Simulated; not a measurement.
# TePtS3: a trial structure relaxed, part 2 of 3

The task: take a trial cell of TePtS3 to zero force and stress.

DFT PBE, scalar-relativistic, plane waves, PAW. The steps go on from the part before.

### Step 4. Rough relaxation on the coarse mesh

File input.yaml:

```yaml
crystal:
  lattice:
    - [3.40079906, -3.44697874, 0.0]
    - [3.40079906, 3.44697874, 0.0]
    - [0.0, 0.0, 4.56298633]
  atoms:
    - { symbol: Te, position: [0.5, 0.5, 0.0] }
    - { symbol: Pt, position: [0.0, 0.0, 0.5] }
    - { symbol: S, position: [0.5, 0.0, 0.0] }
    - { symbol: S, position: [0.0, 0.5, 0.0] }
    - { symbol: S, position: [0.5, 0.5, 0.5] }
basis:
  ecutwfc: 420
kpoints:
  mp_grid: { grid: [4, 4, 4] }
hamiltonian:
  xc: pbe
scf:
  occupations: { method: gaussian, width: 0.1 }
  lower_state_search: "off"
output:
  forces: true
  stress: true
  eigenvalues: true
relax:
  adjacent_minimum: "off"
  f_tol: 0.04
  max_steps: 70
  cell: { stress_tol: 0.4 }
```

The run is started by

```sh
$ dft run input.yaml --threads 1 --pin off --max-ram 2560MiB --backend cpu --events-out ev --progress --plain --runs-dir out
```

What it wrote:

```text
Warning: RAYON_NUM_THREADS=1 ignored (pool sized by the plan → 1); use --threads N
Engine: dft, aarch64-unknown-linux-gnu
Pseudopotentials: kind: paw
Pseudopotential: Te, paw, valence charge 16, recommended cutoff 420 eV (normal), Te.paw
Pseudopotential: Pt, paw, valence charge 18, recommended cutoff 420 eV (normal), Pt.paw
Pseudopotential: S, paw, valence charge 6, recommended cutoff 420 eV (normal), S.paw
Functional definition: PBE
  parameter kappa = 0.804
  parameter beta = 0.06672455060314922
  exchange = pbe_x(kappa = kappa, mu = beta*pi^2/3)
  correlation = pbe_c(beta = beta)
Crystal: 5 atoms, lattice volume = 106.979 Å³
Basis set: ecut = 420 eV, 2095 PW (Γ), exchange–correlation on 72×72×64 points (8 copies of the dense FFT grid, shifted against one another)
Bands: 32, of which v1, the nominal top of the filled ones, is band 26 counted from 1 (25 counted from 0)
Symmetry: 8 space group operations
Space group: Cmmm (ITA 65), of the structure as read, at distance tolerance 4.7e-5 Å
k-points: 21 of 64
Non-local potential: Te, projectors of the file, l = 0: 2, l = 1: 2, l = 2: 2, l = 3: 2
Non-local potential: Pt, projectors of the file, l = 0: 3, l = 1: 2, l = 2: 2, l = 3: 1
Non-local potential: S, projectors of the file, l = 0: 2, l = 1: 2, l = 2: 2
PAW form: soft (Blöchl's): semilocal exchange-correlation on the pseudo side does not see the compensation charge
PAW one-centre angular grid: Te, 590 points (default); XC on 64 Gauss nodes
PAW one-centre angular grid: Pt, 590 points (default); XC on 64 Gauss nodes
PAW one-centre angular grid: S, 110 points (default); XC on 64 Gauss nodes
Initial density: superposition of atomic densities (neutral atoms: chi_scale 0, normalization atom), corrected by the library's trained network
Initial wavefunctions: pseudopotential atomic-orbital guess
Functional: x = pbe(κ = 0.804, μ = 0.2195149727645171), c = pbe(β = 0.06672455060314922)
SCF iter   1: F=—  HF=-22202.120564 eV  |F-HF|=—  |Δ(HF+E_count)|=         —  Δρ=6.87e-3  dr2=3.09e-2  ethr=1.77e-3  ⟨swp⟩=6.4  Hψ=3094  notcnv=0
preconditioner: auto → Kerker (q_TF=auto, 2.419 Å⁻¹)  [metal: Δε(μ)=0.004 eV  Ē_g=8.144 eV  σ=0.100 eV  W_gap=0.02  n_scr=26 (ndim 8)  ℏωp=20.9 eV  f_vac=0.001  D(μ)=7.97/eV (n_scr^D=82)]
SCF iter   2: F=—  HF=-22202.117331 eV  |F-HF|=—  |Δ(HF+E_count)|=   3.23e-3  Δρ=3.66e-3  dr2=1.09e-2  ethr=5.94e-5  ⟨swp⟩=1.6  Hψ=852  notcnv=0
SCF iter   3: F=—  HF=-22202.115997 eV  |F-HF|=—  |Δ(HF+E_count)|=   1.33e-3  Δρ=4.15e-4  dr2=2.43e-4  ethr=2.10e-5  ⟨swp⟩=2.5  Hψ=971  notcnv=0
SCF iter   4: F=—  HF=-22202.116014 eV  |F-HF|=—  |Δ(HF+E_count)|=   1.67e-5  Δρ=1.37e-4  dr2=2.87e-5  ethr=4.67e-7  ⟨swp⟩=2.4  Hψ=997  notcnv=0
SCF iter   5: F=—  HF=-22202.116286 eV  |F-HF|=—  |Δ(HF+E_count)|=   2.72e-4  Δρ=3.76e-5  dr2=1.79e-6  ethr=5.52e-8  ⟨swp⟩=2.5  Hψ=1046  notcnv=0
SCF iter   6: F=-22202.116286 eV  HF=-22202.116286 eV  |F-HF|=5.66e-9  |Δ(HF+E_count)|=   5.90e-7  Δρ=7.51e-6  dr2=6.19e-8  ethr=1.92e-10  ⟨swp⟩=7.0  Hψ=3728  notcnv=0
SCF 1 converged in 6 iterations: F = -22202.116286 eV  dr2 = 6.19e-8
relax step   1: F+E_penalty+E_count = -22202.11628634 eV  Δ(F+E_penalty+E_count) = +0.000e0 eV  max|allowed force component| = 4.803e-28 eV/Å  Δτ_max = 0.0000 Å  P = +11.051 GPa  Ω = 106.979 Å³  (6 SCF iters, dr2 threshold 1.00e-7 eV, accepted)
Crystal: 5 atoms, lattice volume = 121.857 Å³
Basis set: ecut = 420 eV, 2381 PW (Γ), exchange–correlation on 72×72×64 points (8 copies of the dense FFT grid, shifted against one another)
Initial density: handed on by an earlier stage of this run
Initial wavefunctions: those handed on with the density
iter 1 solved again at ethr=1.81e-4 eV; its pass at ethr=3.10e-3 eV (dr2=9.42e-2 eV) is discarded
SCF iter   1: F=—  HF=-22202.669454 eV  |F-HF|=—  |Δ(HF+E_count)|=         —  Δρ=7.44e-3  dr2=9.60e-2  ethr=1.81e-4  ⟨swp⟩=1.1  Hψ=3956  notcnv=0
preconditioner: auto → Kerker (q_TF=auto, 2.367 Å⁻¹)  [metal: Δε(μ)=0.007 eV  Ē_g=7.475 eV  σ=0.100 eV  W_gap=0.04  n_scr=26 (ndim 8)  ℏωp=19.6 eV  f_vac=0.004  D(μ)=8.92/eV (n_scr^D=92)]
SCF iter   2: F=—  HF=-22202.658462 eV  |F-HF|=—  |Δ(HF+E_count)|=   1.10e-2  Δρ=4.23e-3  dr2=3.58e-2  ethr=1.81e-4  ⟨swp⟩=1.0  Hψ=672  notcnv=0
SCF iter   3: F=—  HF=-22202.653283 eV  |F-HF|=—  |Δ(HF+E_count)|=   5.18e-3  Δρ=8.66e-4  dr2=8.39e-4  ethr=6.88e-5  ⟨swp⟩=2.4  Hψ=879  notcnv=0
SCF iter   4: F=—  HF=-22202.653338 eV  |F-HF|=—  |Δ(HF+E_count)|=   5.45e-5  Δρ=2.58e-4  dr2=1.10e-4  ethr=1.61e-6  ⟨swp⟩=1.9  Hψ=847  notcnv=0
SCF iter   5: F=—  HF=-22202.653643 eV  |F-HF|=—  |Δ(HF+E_count)|=   3.05e-4  Δρ=5.78e-5  dr2=7.03e-6  ethr=2.12e-7  ⟨swp⟩=2.3  Hψ=992  notcnv=0
SCF iter   6: F=—  HF=-22202.653645 eV  |F-HF|=—  |Δ(HF+E_count)|=   2.05e-6  Δρ=2.14e-5  dr2=7.16e-7  ethr=1.35e-8  ⟨swp⟩=2.4  Hψ=1090  notcnv=0
SCF iter   7: F=-22202.653645 eV  HF=-22202.653645 eV  |F-HF|=6.80e-8  |Δ(HF+E_count)|=   2.57e-7  Δρ=8.38e-6  dr2=9.20e-8  ethr=9.62e-10  ⟨swp⟩=6.6  Hψ=2817  notcnv=0
SCF 2 converged in 7 iterations: F = -22202.653645 eV  dr2 = 9.20e-8
relax step   2: F+E_penalty+E_count = -22202.65364516 eV  Δ(F+E_penalty+E_count) = -5.374e-1 eV  max|allowed force component| = 4.773e-30 eV/Å  Δτ_max = 0.0000 Å  P = +1.647 GPa  Ω = 121.857 Å³  energy of the carried Pulay correction = -2.162e-3 eV  (7 SCF iters, dr2 threshold 5.00e-7 eV, accepted)
Crystal: 5 atoms, lattice volume = 124.945 Å³
Basis set: ecut = 420 eV, 2443 PW (Γ), exchange–correlation on 72×72×64 points (8 copies of the dense FFT grid, shifted against one another)
iter 1 solved again at ethr=1.85e-5 eV; its pass at ethr=3.10e-3 eV (dr2=9.63e-3 eV) is discarded
SCF iter   1: F=—  HF=-22202.693326 eV  |F-HF|=—  |Δ(HF+E_count)|=         —  Δρ=3.34e-3  dr2=9.62e-3  ethr=1.85e-5  ⟨swp⟩=1.2  Hψ=3851  notcnv=0
preconditioner: auto → Kerker (q_TF=auto, 2.357 Å⁻¹)  [metal: Δε(μ)=0.016 eV  Ē_g=7.350 eV  σ=0.100 eV  W_gap=0.09  n_scr=26 (ndim 8)  ℏωp=19.4 eV  f_vac=0.005  D(μ)=10.08/eV (n_scr^D=120)]
SCF iter   2: F=—  HF=-22202.692238 eV  |F-HF|=—  |Δ(HF+E_count)|=   1.09e-3  Δρ=1.32e-3  dr2=2.08e-3  ethr=1.85e-5  ⟨swp⟩=1.0  Hψ=672  notcnv=0
SCF iter   3: F=—  HF=-22202.692012 eV  |F-HF|=—  |Δ(HF+E_count)|=   2.26e-4  Δρ=3.02e-4  dr2=2.23e-4  ethr=4.00e-6  ⟨swp⟩=1.4  Hψ=686  notcnv=0
SCF iter   4: F=—  HF=-22202.692227 eV  |F-HF|=—  |Δ(HF+E_count)|=   2.15e-4  Δρ=1.04e-4  dr2=2.30e-5  ethr=4.28e-7  ⟨swp⟩=1.9  Hψ=735  notcnv=0
SCF iter   5: F=—  HF=-22202.692228 eV  |F-HF|=—  |Δ(HF+E_count)|=   3.91e-7  Δρ=2.43e-5  dr2=1.03e-6  ethr=4.42e-8  ⟨swp⟩=2.1  Hψ=920  notcnv=0
SCF iter   6: F=-22202.692228 eV  HF=-22202.692228 eV  |F-HF|=8.84e-9  |Δ(HF+E_count)|=   1.84e-7  Δρ=1.36e-5  dr2=2.24e-7  ethr=9.62e-10  ⟨swp⟩=5.9  Hψ=2736  notcnv=0
SCF 3 converged in 6 iterations: F = -22202.692228 eV  dr2 = 2.24e-7
relax step   3: F+E_penalty+E_count = -22202.69222803 eV  Δ(F+E_penalty+E_count) = -3.858e-2 eV  max|allowed force component| = 1.633e-29 eV/Å  Δτ_max = 0.0000 Å  P = +0.244 GPa  Ω = 124.945 Å³  energy of the carried Pulay correction = -2.594e-3 eV  (6 SCF iters, dr2 threshold 5.00e-7 eV, accepted)
[... from here on, the SCF cycles and remarks between the steps are left out ...]
relax step   4: F+E_penalty+E_count = -22202.70573791 eV  Δ(F+E_penalty+E_count) = -1.351e-2 eV  max|allowed force component| = 5.522e-30 eV/Å  Δτ_max = 0.0000 Å  P = +0.068 GPa  Ω = 125.170 Å³  energy of the carried Pulay correction = -2.635e-3 eV  (6 SCF iters, dr2 threshold 5.00e-7 eV, accepted)
relax step   5: F+E_penalty+E_count = -22202.76100452 eV  Δ(F+E_penalty+E_count) = -5.527e-2 eV  max|allowed force component| = 4.891e-30 eV/Å  Δτ_max = 0.0000 Å  P = -0.000 GPa  Ω = 124.869 Å³  energy of the carried Pulay correction = -2.621e-3 eV  (8 SCF iters, dr2 threshold 5.00e-7 eV, accepted)
relax step   6: F+E_penalty+E_count = -22202.88174037 eV  Δ(F+E_penalty+E_count) = -1.207e-1 eV  max|allowed force component| = 5.916e-30 eV/Å  Δτ_max = 0.0000 Å  P = +0.039 GPa  Ω = 123.857 Å³  energy of the carried Pulay correction = -2.496e-3 eV  (8 SCF iters, dr2 threshold 5.00e-7 eV, accepted)
relax step   7: F+E_penalty+E_count = -22203.11758417 eV  Δ(F+E_penalty+E_count) = -2.358e-1 eV  max|allowed force component| = 2.367e-30 eV/Å  Δτ_max = 0.0000 Å  P = +0.284 GPa  Ω = 122.092 Å³  energy of the carried Pulay correction = -2.258e-3 eV  (8 SCF iters, dr2 threshold 5.00e-7 eV, accepted)
relax step   8: F+E_penalty+E_count = -22203.50504610 eV  Δ(F+E_penalty+E_count) = -3.875e-1 eV  max|allowed force component| = 4.891e-30 eV/Å  Δτ_max = 0.0000 Å  P = +0.853 GPa  Ω = 119.818 Å³  energy of the carried Pulay correction = -1.941e-3 eV  (7 SCF iters, dr2 threshold 5.00e-7 eV, accepted)
relax step   9: F+E_penalty+E_count = -22204.14567517 eV  Δ(F+E_penalty+E_count) = -6.406e-1 eV  max|allowed force component| = 1.079e-29 eV/Å  Δτ_max = 0.0000 Å  P = +0.955 GPa  Ω = 117.195 Å³  energy of the carried Pulay correction = -1.564e-3 eV  (8 SCF iters, dr2 threshold 5.00e-7 eV, accepted)
relax step  10: F+E_penalty+E_count = -22204.87145593 eV  Δ(F+E_penalty+E_count) = -7.258e-1 eV  max|allowed force component| = 5.522e-30 eV/Å  Δτ_max = 0.0000 Å  P = +1.526 GPa  Ω = 113.806 Å³  energy of the carried Pulay correction = -1.071e-3 eV  (7 SCF iters, dr2 threshold 5.00e-7 eV, accepted)
relax step  11: F+E_penalty+E_count = -22205.43057965 eV  Δ(F+E_penalty+E_count) = -5.591e-1 eV  max|allowed force component| = 7.889e-31 eV/Å  Δτ_max = 0.0000 Å  P = +3.732 GPa  Ω = 110.149 Å³  energy of the carried Pulay correction = -5.240e-4 eV  (6 SCF iters, dr2 threshold 5.00e-7 eV, accepted)
relax step  12: F+E_penalty+E_count = -22205.61853202 eV  Δ(F+E_penalty+E_count) = -1.880e-1 eV  max|allowed force component| = 5.049e-30 eV/Å  Δτ_max = 0.0000 Å  P = +1.239 GPa  Ω = 112.377 Å³  energy of the carried Pulay correction = -8.380e-4 eV  (6 SCF iters, dr2 threshold 5.00e-7 eV, accepted)
relax step  13: F+E_penalty+E_count = -22205.61710086 eV  Δ(F+E_penalty+E_count) = +1.431e-3 eV  max|allowed force component| = 2.919e-30 eV/Å  Δτ_max = 0.0000 Å  P = -0.740 GPa  Ω = 115.138 Å³  energy of the carried Pulay correction = -1.270e-3 eV  (5 SCF iters, dr2 threshold 5.00e-7 eV, rejected (line search))
relax step  14: F+E_penalty+E_count = -22205.62274863 eV  Δ(F+E_penalty+E_count) = -4.217e-3 eV  max|allowed force component| = 3.889e-29 eV/Å  Δτ_max = 0.0000 Å  P = -0.518 GPa  Ω = 114.167 Å³  energy of the carried Pulay correction = -1.104e-3 eV  (7 SCF iters, accepted)
relax step  15: F+E_penalty+E_count = -22205.62513651 eV  Δ(F+E_penalty+E_count) = -2.388e-3 eV  max|allowed force component| = 5.049e-30 eV/Å  Δτ_max = 0.0000 Å  P = -0.001 GPa  Ω = 113.843 Å³  energy of the carried Pulay correction = -1.063e-3 eV  (4 SCF iters, dr2 threshold 5.00e-7 eV, accepted)
relax step  16: F+E_penalty+E_count = -22206.15887607 eV  Δ(F+E_penalty+E_count) = -5.337e-1 eV  max|allowed force component| = 5.995e-30 eV/Å  Δτ_max = 0.0000 Å  P = +5.398 GPa  Ω = 113.843 Å³  stress off target by 1.24e1 GPa  SCF on the basis re-selected at this cell (its energy is not comparable with the rows above)  (8 SCF iters)
relax step  17: F+E_penalty+E_count = -22206.38297567 eV  Δ(F+E_penalty+E_count) = -2.241e-1 eV  max|allowed force component| = 1.747e-30 eV/Å  Δτ_max = 0.0000 Å  P = +3.595 GPa  Ω = 117.529 Å³  energy of the carried Pulay correction = -5.006e-4 eV  (6 SCF iters, dr2 threshold 5.00e-7 eV, accepted)
relax step  18: F+E_penalty+E_count = -22206.52482102 eV  Δ(F+E_penalty+E_count) = -1.418e-1 eV  max|allowed force component| = 4.970e-30 eV/Å  Δτ_max = 0.0000 Å  P = +0.924 GPa  Ω = 123.376 Å³  energy of the carried Pulay correction = -1.631e-3 eV  (6 SCF iters, dr2 threshold 5.00e-7 eV, accepted)
relax step  19: F+E_penalty+E_count = -22206.54345887 eV  Δ(F+E_penalty+E_count) = -1.864e-2 eV  max|allowed force component| = 4.299e-30 eV/Å  Δτ_max = 0.0000 Å  P = -0.197 GPa  Ω = 126.888 Å³  energy of the carried Pulay correction = -2.464e-3 eV  (5 SCF iters, dr2 threshold 5.00e-7 eV, accepted)
relax step  20: F+E_penalty+E_count = -22206.54413525 eV  Δ(F+E_penalty+E_count) = -6.764e-4 eV  max|allowed force component| = 2.051e-30 eV/Å  Δτ_max = 0.0000 Å  P = +0.032 GPa  Ω = 126.729 Å³  energy of the carried Pulay correction = -2.398e-3 eV  (4 SCF iters, dr2 threshold 5.00e-7 eV, accepted)
Basis set: ecut = 420 eV, 2481 PW (Γ), exchange–correlation on 80×80×80 points (8 copies of the dense FFT grid, shifted against one another)
iter 1 solved again at ethr=2.81e-7 eV; its pass at ethr=3.10e-3 eV (dr2=1.46e-4 eV) is discarded
SCF iter   1: F=—  HF=-22206.544419 eV  |F-HF|=—  |Δ(HF+E_count)|=         —  Δρ=2.86e-4  dr2=4.92e-6  ethr=2.81e-7  ⟨swp⟩=3.7  Hψ=4808  notcnv=0
preconditioner: auto → LDOS  [insulator: Δε(μ)=0.123 eV  Ē_g=7.996 eV  σ=0.100 eV  W_gap=0.54  n_scr=26 (ndim 8)  ℏωp=19.2 eV  f_vac=0.086  D(μ)=3.43/eV (n_scr^D=20)  ε∞_Penn≈6.8  β→1.0]
SCF iter   2: F=—  HF=-22206.546875 eV  |F-HF|=—  |Δ(HF+E_count)|=   2.46e-3  Δρ=2.91e-5  dr2=1.00e-6  ethr=9.46e-9  ⟨swp⟩=2.0  Hψ=1200  notcnv=0
SCF iter   3: F=—  HF=-22206.546874 eV  |F-HF|=—  |Δ(HF+E_count)|=   8.84e-7  Δρ=9.32e-6  dr2=8.12e-8  ethr=1.92e-9  ⟨swp⟩=2.0  Hψ=1191  notcnv=0
SCF iter   4: F=-22206.546875 eV  HF=-22206.546875 eV  |F-HF|=1.39e-8  |Δ(HF+E_count)|=   5.54e-7  Δρ=1.64e-6  dr2=2.49e-9  ethr=6.15e-12  ⟨swp⟩=4.7  Hψ=3447  notcnv=0
SCF 21 converged in 4 iterations: F = -22206.546875 eV  dr2 = 2.49e-9
relax step  21: F+E_penalty+E_count = -22206.54687454 eV  Δ(F+E_penalty+E_count) = -2.739e-3 eV  max|allowed force component| = 1.734e-30 eV/Å  Δτ_max = 0.0000 Å  P = +0.039 GPa  Ω = 126.729 Å³  stress off target by 1.16e-1 GPa  SCF on the basis re-selected at this cell (its energy is not comparable with the rows above)  (4 SCF iters)
basis re-selected at this cell: Δ(F+E_penalty+E_count) = -2.739e-3 eV, ΔP = +0.007 GPa vs the last step (what re-selecting the basis moved, of the pressure what is left beyond the Pulay correction that the steps carried, after the strain that the cell walked since its last selection, with what the two solves' SCF thresholds leave and, on support functions, any second-order correction that the steps lacked; it is no measure of the basis error at this ecutwfc). The dense FFT grid was sized anew with the basis: this SCF ran on 40×40×40 points, the steps before it on 36×36×40, so part of this shift can come from that change (see relax.cell in the input reference). This SCF's stress stands 1.16e-1 GPa from its target on what of the cell is left free (relax.cell.stress_tol is 4.00e-1 GPa) and its largest allowed force component is 1.73e-30 eV/Å (relax.f_tol is 4.00e-2 eV/Å): within both
SCF converged after 4 iterations
Free energy (F): -22206.546875 eV
Harris-Foulkes:  -22206.546875 eV  (|F-HF|=1.39e-8)
Internal energy: -22206.529729 eV  (E = F + TS)
E sigma→0 (E₀):  -22206.538302 eV
Entropy (-TS):   -0.017146 eV (-3.429 meV/atom)
Fermi energy:    6.786017 eV
--- Per-component energies (eV) ---
  E_band       = -695.060314
  E_kinetic    = 1135.942727
  E_local      = -4859.518636  (includes V_loc(G=0)·N_el)
  E_nonlocal   = -22.243816
  E_hartree    = 2199.080649
  E_xc         = -673.661854
  E_vxc        = -664.082790  (∫ρ·V_xc dr)
  E_paw        = -15917.172745  (= ΣΔE_a)
  E_vpaw       = -683.320006  (= ΣTr[D̂ρ^β])
  E_aug_tail   = 0.000023  (compensation charges beyond the density's cutoff)
  E_ewald      = -4068.956076
  E_smearing   = -0.017146  (= −TS)
  E_closure    = 0.000000  (closes the sum)
  Σ components = -22206.546875   (vs F -22206.546875, Δ=0.00e0)
--- Forces (eV/Å), atoms counted from 1 ---
  atom   1  Te     0.00000000    -0.00000000     0.00000000
  atom   2  Pt    -0.00000000     0.00000000     0.00000000
  atom   3  S      0.00000000    -0.00000000     0.00000000
  atom   4  S     -0.00000000    -0.00000000     0.00000000
  atom   5  S     -0.00000000     0.00000000     0.00000000
  max |Σ_I F_I| component: 3.16e-30 eV/Å
--- Stress (GPa, compression-positive) ---
        0.016894       0.000000      -0.000000
        0.000000       0.116161       0.000000
       -0.000000       0.000000      -0.016686
  P = ⅓ Tr σ = 0.0388 GPa (0.388 kbar)
--- Band table (eV; the first three rows and the last of 21) ---
  k-point 0: bands = ["-90.2610", "-45.0872", "-44.3538", "-44.1660", "-30.9897", "-30.9811", "-30.9238", "-30.9003", "-30.8935", "-8.6982", "-6.8614", "-3.2148", "-2.5492", "-0.9359", "0.9778", "1.2256", "2.8785", "3.9575", "4.4390", "4.4563", "4.7821", "4.8042", "5.1448", "5.6725", "5.6776", "7.3759", "7.9680", "9.9083", "10.1611", "11.3883", "11.7476", "11.8384"]
  k-point 1: bands = ["-90.2610", "-45.0872", "-44.3538", "-44.1660", "-30.9897", "-30.9811", "-30.9238", "-30.9003", "-30.8935", "-8.6479", "-6.8800", "-3.5597", "-2.5469", "-0.9256", "1.2328", "1.7720", "2.9817", "3.9185", "3.9387", "4.6586", "4.7555", "4.8798", "5.2620", "5.7236", "5.7699", "7.3935", "8.1021", "8.7606", "9.9143", "10.9031", "11.1922", "12.4623"]
  k-point 2: bands = ["-90.2610", "-45.0872", "-44.3538", "-44.1660", "-30.9896", "-30.9811", "-30.9238", "-30.9003", "-30.8935", "-8.5941", "-6.9020", "-3.8438", "-2.5447", "-0.9151", "1.2403", "2.5110", "3.1615", "3.5782", "4.5323", "4.5806", "4.7295", "4.9329", "5.0464", "5.7582", "5.8445", "7.1901", "7.4106", "8.6204", "9.9202", "9.9529", "11.1373", "12.7711"]
  k-point 20: bands = ["-90.2610", "-45.0872", "-44.3538", "-44.1660", "-30.9894", "-30.9811", "-30.9237", "-30.9003", "-30.8935", "-8.1992", "-6.8882", "-5.4513", "-2.7214", "0.1043", "2.7425", "3.5288", "3.7104", "3.9388", "4.1527", "4.8039", "5.1056", "5.3595", "5.4755", "5.8100", "5.9273", "6.1138", "6.6650", "6.9733", "7.3808", "8.3254", "11.8637", "13.3259"]
--- Relaxed structure (19 steps of the walk, 18 accepted, 2 SCFs on fresh bases) ---
  F+E_penalty+E_count = -22206.54687454 eV   max|allowed force component| = 1.734e-30 eV/Å   (the final SCF, on the basis selected at the relaxed cell)
  cell:  # Å, volume = 126.7289 Å³
    - [2.254268616891073, -4.986094457996697, -6.357003292154489e-32]
    - [2.254268616891073, 4.986094457996697, -5.073927680796615e-32]
    - [-6.928179080589661e-32, 8.492446453241511e-33, 5.637408804296486]
  atoms:
    - { symbol: Te, position: [0.5, 0.5, -1.4920836910487054e-34] }
    - { symbol: Pt, position: [2.0096477141914975e-34, 1.546949549944712e-34, 0.5] }
    - { symbol: S, position: [0.5, -8.24972247232664e-65, -4.5279338220317666e-35] }
    - { symbol: S, position: [-7.315650315087251e-65, 0.5, -1.0476177181654024e-35] }
    - { symbol: S, position: [0.5, 0.5, 0.5] }
```

Wall time 1.8 min (1 thread of Arm Neoverse V2, shared host); peak memory 0.43 GiB.

Relaxation path:

```
step  energy from step 1 (eV/cell)  largest force component (eV/Å)  pressure (GPa)  volume (Å³)
   1                        0.0000                          0.0000           11.05       106.98
   2                       -0.5374                          0.0000            1.65       121.86
   3                       -0.5759                          0.0000            0.24       124.95
   4                       -0.5895                          0.0000            0.07       125.17
   5                       -0.6447                          0.0000            0.00       124.87
   6                       -0.7655                          0.0000            0.04       123.86
   7                       -1.0013                          0.0000            0.28       122.09
   8                       -1.3888                          0.0000            0.85       119.82
   9                       -2.0294                          0.0000            0.96       117.20
  10                       -2.7552                          0.0000            1.53       113.81
  11                       -3.3143                          0.0000            3.73       110.15
  12                       -3.5022                          0.0000            1.24       112.38
  13                       -3.5008                          0.0000           -0.74       115.14
  14                       -3.5065                          0.0000           -0.52       114.17
  15                       -3.5089                          0.0000            0.00       113.84
  16                       -4.0426                          0.0000            5.40       113.84
  17                       -4.2667                          0.0000            3.59       117.53
  18                       -4.4085                          0.0000            0.92       123.38
  19                       -4.4272                          0.0000           -0.20       126.89
  20                       -4.4278                          0.0000            0.03       126.73
  21                       -4.4306                          0.0000            0.04       126.73
```

Step 1 is the start. Steps 16, 21 each repeat the geometry before them on a plane-wave basis chosen anew, so the energy can jump there without any move. Step 13 was tried and not accepted.

Lengths and angles in the start's conventional setting:

|  | before | after | change |
| --- | --- | --- | --- |
| a (Å) | 6.802 | 4.509 | -33.7 % |
| b (Å) | 6.894 | 9.972 | +44.7 % |
| c (Å) | 4.563 | 5.637 | +23.5 % |
| volume (Å³/atom) | 21.40 | 25.35 | +18.5 % |
| shortest distance (Å) | 2.281 | 2.254 | -1.2 % |
| space group (0.01 Å) | Cmmm | Cmmm | same |

The run keeps the 8 symmetry operations of the start, so it could not have lowered the symmetry.

(Continued in part 3 of 3.)
